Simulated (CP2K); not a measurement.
# TiHCl3O (SMILES Cl[Ti](Cl)(Cl)O): PM6

Aim: the energy change on altering one bond length of TiHCl3O at PM6, from 2 runs. 

The results are computed with CP2K 2026.2.

7 further runs of the same task are left out: 4 that didn't finish, 3 set aside as unsound or not needed.

### 1 The structure to begin with

TiHCl3O has 6 atoms, charge 0, and is taken as a singlet. SMILES: `Cl[Ti](Cl)(Cl)O`. Geometry: relaxed at PBE0-D4/def2-TZVP.

Bond lengths: Cl1–Ti2 2.179 Å, Ti2–Cl3 2.179 Å, Ti2–Cl4 2.180 Å, Ti2–O5 1.745 Å, O5–H6 0.958 Å. Angles: Cl1–Ti2–Cl3 108.5°, Cl1–Ti2–Cl4 110.3°, Cl1–Ti2–O5 109.1°, Cl3–Ti2–Cl4 110.3°, Cl3–Ti2–O5 109.1°, Cl4–Ti2–O5 109.5°, Ti2–O5–H6 146.9°.

### 2 A single-point energy at PM6

mol.inp reads:

```
&GLOBAL
  PROJECT mol
  RUN_TYPE ENERGY
  PRINT_LEVEL MEDIUM
&END

&FORCE_EVAL
  METHOD QS
  &DFT
    CHARGE 0
    MULTIPLICITY 1
    &QS
      METHOD PM6
      EPS_DEFAULT 1.0E-10
      &SE
        &COULOMB
          CUTOFF [angstrom] 50
          RC_RANGE [angstrom] 0
        &END
        &EXCHANGE
          CUTOFF [angstrom] 50
          RC_RANGE [angstrom] 0
        &END
      &END
    &END
    &POISSON
      PERIODIC NONE
      POISSON_SOLVER ANALYTIC
    &END
    &SCF
      SCF_GUESS ATOMIC
      EPS_SCF 1.0E-06
      MAX_SCF 150
      ADDED_MOS 8
      &DIAGONALIZATION
        ALGORITHM STANDARD
      &END
      &MIXING
        METHOD DIRECT_P_MIXING
        ALPHA 0.4
      &END
      &SMEAR ON
        METHOD FERMI_DIRAC
        ELECTRONIC_TEMPERATURE [K] 300
      &END
    &END
    &PRINT
      &MOMENTS
        PERIODIC F
        REFERENCE COM
        MAX_MOMENT 1
      &END
      &MO ON
        ENERGIES T
        OCCUPATION_NUMBERS T
        NDIGITS 6
        &EACH
          QS_SCF 0
        &END
        ADD_LAST NUMERIC
      &END
      &HIRSHFELD OFF
      &END
    &END
  &END
  &SUBSYS
    &CELL
      ABC [angstrom] 11.4 11.5 11.4
      PERIODIC NONE
    &END
    &COORD
      UNIT bohr
      Cl    -3.0788363    -1.5709860     2.5715393
      Ti    -0.1522741    -0.6566231    -0.1770295
      Cl     3.3208535    -2.5756211     0.9223186
      Cl    -1.3103361    -1.8495128    -3.9456537
      O      0.3626195     2.5999608    -0.1652377
      H      0.8580112     4.0527633     0.7940440
    &END
    &TOPOLOGY
      &CENTER_COORDINATES
      &END
    &END
  &END
&END
```

Run with:

```
$ OMP_NUM_THREADS=1 cp2k.psmp -i mol.inp > mol.out 2>&1
```

The log of the run:

```text
CP2K| version string:                                       CP2K version 2026.2
[...]
 GLOBAL| Method name                                                        CP2K
[...]
 GLOBAL| Run type                                                         ENERGY
[...]
                             - Atoms:                                          6
[...]
                             - Spherical basis functions:                     41
[...]
 Number of electrons:                                                         32
[...]
     1 P_Mix/Diag. 0.40E+00    0.0     1.95291694       -38.4461377658 -3.84E+01
[...]
    18 DIIS/Diag.  0.79E-07    0.0     0.00000021       -42.0087477905 -3.40E-12
  *** SCF run converged in    18 steps ***
  Core-core repulsion energy [eV]:                           1814.30569326867408
  Core Hamiltonian energy [eV]:                             -1848.19307278122028
  Two-electron integral energy [eV]:                        -2218.45756389697499
  Electronic energy [eV]:                                   -2957.42185472970777
  Electronic entropic energy:                                  -0.00000000000000
  Fermi energy:                                                -0.12865322402416
  Total energy [eV]:                                        -1143.11616146103370
  Atomic reference energy [eV]:                              1134.04585967726757
  Heat of formation [kcal/mol]:                              -209.16614470649253
[...]
 SE_DIPOLE| Moment [Debye]         -0.62638322      -2.45453335      -0.85365963
 SE_DIPOLE| Derivative [a.u.]       0.00000000       0.00000000       0.00000000
 ENERGY| Total FORCE_EVAL ( QS ) energy [hartree]            -42.008747790517532
[...]
```

Run time: 1.5 s. Hardware: 1 thread of Intel Xeon at 2.70GHz, shared host; peak memory 0.19 GiB.

### 3 The distorted shape, same level

molecule.inp reads:

```
&GLOBAL
 PROJECT_NAME molecule
 RUN_TYPE ENERGY
 PRINT_LEVEL MEDIUM
&END

&FORCE_EVAL
 METHOD QS
 &DFT
  &QS
   METHOD PM6
   EPS_DEFAULT 1.0E-10
   &SE
    &COULOMB
     CUTOFF [angstrom] 50
     RC_RANGE [angstrom] 0
    &END
    &EXCHANGE
     CUTOFF [angstrom] 50
     RC_RANGE [angstrom] 0
    &END
   &END
  &END
  # no periodic images
  &POISSON
   PERIODIC NONE
   POISSON_SOLVER ANALYTIC
  &END
  # self-consistent field
  &SCF
   SCF_GUESS ATOMIC
   EPS_SCF 1.0E-06
   MAX_SCF 150
   ADDED_MOS 8
   &DIAGONALIZATION
    ALGORITHM STANDARD
   &END
   &MIXING
    METHOD DIRECT_P_MIXING
    ALPHA 0.4
   &END
   &SMEAR ON
    METHOD FERMI_DIRAC
    ELECTRONIC_TEMPERATURE [K] 300
   &END
  &END
  &PRINT
   &MOMENTS
    PERIODIC F
    REFERENCE COM
    MAX_MOMENT 1
   &END
   &MO ON
    ENERGIES T
    OCCUPATION_NUMBERS T
    NDIGITS 6
    &EACH
     QS_SCF 0
    &END
    ADD_LAST NUMERIC
   &END
   &HIRSHFELD OFF
   &END
  &END
 &END
 &SUBSYS
  &CELL
   ABC 12.6 11.5 12.6
   PERIODIC NONE
  &END
  &COORD
   UNIT bohr
   Cl    -5.4201030    -2.3024820     4.7704095
   Ti    -0.1522741    -0.6566231    -0.1770295
   Cl     3.3208535    -2.5756211     0.9223186
   Cl    -1.3103361    -1.8495128    -3.9456537
   O      0.3626195     2.5999608    -0.1652377
   H      0.8580112     4.0527633     0.7940440
  &END
  &TOPOLOGY
   &CENTER_COORDINATES
   &END
  &END
 &END
&END
```

Run with:

```
$ OMP_NUM_THREADS=1 cp2k.psmp -i molecule.inp > molecule.out 2>&1
```

The log of the run:

```text
CP2K| version string:                                       CP2K version 2026.2
[...]
 GLOBAL| Method name                                                        CP2K
[...]
 GLOBAL| Run type                                                         ENERGY
[...]
                             - Atoms:                                          6
[...]
                             - Spherical basis functions:                     41
[...]
 Number of electrons:                                                         32
[...]
     1 P_Mix/Diag. 0.40E+00    0.0     1.97027785       -38.5944516239 -3.86E+01
[...]
    23 DIIS/Diag.  0.92E-07    0.0     0.00000055       -41.8657428438 -9.81E-13
  *** SCF run converged in    23 steps ***
  Core-core repulsion energy [eV]:                           1600.39228263862901
  Core Hamiltonian energy [eV]:                             -1854.72646723839284
  Two-electron integral energy [eV]:                        -1769.78122872297763
  Electronic energy [eV]:                                   -2739.61708159988166
  Electronic entropic energy:                                  -0.00000000000000
  Fermi energy:                                                -0.18520721131876
  Total energy [eV]:                                        -1139.22479896125265
  Atomic reference energy [eV]:                              1134.04585967726757
  Heat of formation [kcal/mol]:                              -119.42918653919062
[...]
 SE_DIPOLE| Moment [Debye]         -9.10352601      -4.66704574       7.10341454
 SE_DIPOLE| Derivative [a.u.]       0.00000000       0.00000000       0.00000000
 ENERGY| Total FORCE_EVAL ( QS ) energy [hartree]            -41.865742843753551
[...]
```

It took 1.3 s on 1 thread of Intel Xeon at 2.70GHz, shared host; peak memory 0.19 GiB.

### 4 What came out

At PM6:

```
                                                           quantity            value
                                          first shape: total energy     -42.00875 Eh
                                         first shape: dipole moment           2.67 D
                                           first shape: HOMO energy        -11.42 eV
                                           first shape: LUMO energy         -2.62 eV
                                         first shape: HOMO–LUMO gap          8.79 eV
                                     first shape: heat of formation  -209.2 kcal/mol
                                      distorted shape: total energy     -41.86574 Eh
                                     distorted shape: dipole moment          12.45 D
                                       distorted shape: HOMO energy         -8.60 eV
                                       distorted shape: LUMO energy         -4.16 eV
                                     distorted shape: HOMO–LUMO gap          4.44 eV
                                 distorted shape: heat of formation  -119.4 kcal/mol
energy change with the Cl1–Ti2 bond stretched from 2.179 to 3.922 Å         3.891 eV
```

What this shows: One bond (distorted shape) is far stretched, which a spin-restricted single reference describes badly. With the Cl1–Ti2 bond stretched from 2.179 to 3.922 Å the energy rises by 3.89 eV (90 kcal/mol). The first shape isn't relaxed at this level, so the change isn't measured from a minimum. A restricted reference can't describe the breaking bond well at this length.
